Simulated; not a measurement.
# C3H7FGe: the cost of one run

Program: an electronic-structure code through its Python package. Level of theory: PBE0/def2-SVPD. These are calculated values, not measurements.

### Step 1. The structure

Bond lengths: C1–C2 1.304 Å, C2–Ge3 1.892 Å, Ge3–C4 1.968 Å, Ge3–F5 1.756 Å, C1–H6 1.067 Å, C1–H7 1.109 Å, C2–H8 1.077 Å, Ge3–H9 1.521 Å, C4–H10 1.127 Å, C4–H11 1.174 Å, C4–H12 1.060 Å. Angles (14 of 18 angles, heavy atoms first): C1–C2–Ge3 118.9°, C2–Ge3–C4 112.3°, C2–Ge3–F5 110.7°, C4–Ge3–F5 107.5°, C1–C2–H8 124.2°, Ge3–C2–H8 116.9°, C2–C1–H6 125.1°, C2–C1–H7 118.1°, C2–Ge3–H9 111.9°, C4–Ge3–H9 106.9°, F5–Ge3–H9 107.2°, Ge3–C4–H10 107.9°, Ge3–C4–H11 106.9°, Ge3–C4–H12 113.7°.

No structure file is read: the coordinates are typed or built in the script.

### Step 2. The code

Contents of ip_c3h7fge.py:

```python
# -*- coding: utf-8 -*-
import dft
from ase import Atoms

BASIS_SET = "def2-SVPD"
FUNCTIONAL = "pbe0"


def single_point(molecule, charge=0, unpaired=0):
    calc = molecule.calculation().basis(gaussian=BASIS_SET).functional(FUNCTIONAL)
    if charge:
        calc = calc.charge(charge)
    if unpaired:
        calc = calc.spin("collinear", total=unpaired)
    report = calc.run(threads=1).report
    if report["published_state_doubts"]:
        print("  doubts:", report["published_state_doubts"])
    return report["free_energy_ev"]

atoms = Atoms(["C", "C", "Ge", "C", "F", "H", "H", "H", "H", "H", "H", "H"], positions=[
    (-1.896, 0.5191, 0.1194),
    (-1.0496, 0.4238, -0.8674),
    (0.8036, 0.4041, -0.4857),
    (1.3035, -1.0724, 0.7157),
    (1.2941, 1.9035, 0.2858),
    (-1.6318, 0.6807, 1.1407),
    (-2.9768, 0.5781, -0.1238),
    (-1.3341, 0.3438, -1.9031),
    (1.6411, 0.2504, -1.7457),
    (0.9368, -2.0336, 0.2553),
    (0.6507, -0.9593, 1.685),
    (2.3354, -1.0933, 0.9578),
])
system = dft.Crystal.molecule_from_ase(atoms)

parent = single_point(system, 0, 0)
cation = single_point(system, 1, 1)
print(f"E(N)   = {parent:.5f} eV")
print(f"E(N-1) = {cation:.5f} eV  (1 unpaired)")
print(f"vertical ionisation energy {cation - parent:.3f} eV")
anion = single_point(system, -1, 1)
print(f"E(N+1) = {anion:.5f} eV  (1 unpaired)")
print(f"vertical electron affinity {parent - anion:.3f} eV" + ("" if anion < parent else " (unbound in this basis)"))
print(f"fundamental gap IP - EA = {cation + anion - 2 * parent:.3f} eV")
```

### Step 3. Launch

Command:

```console
$ python ip_c3h7fge.py
```

**Question.** How long does this script take on 1 thread of Arm Neoverse V2, shared host, and how much memory does it need?

About 71 s, with a peak of 0.71 GiB.
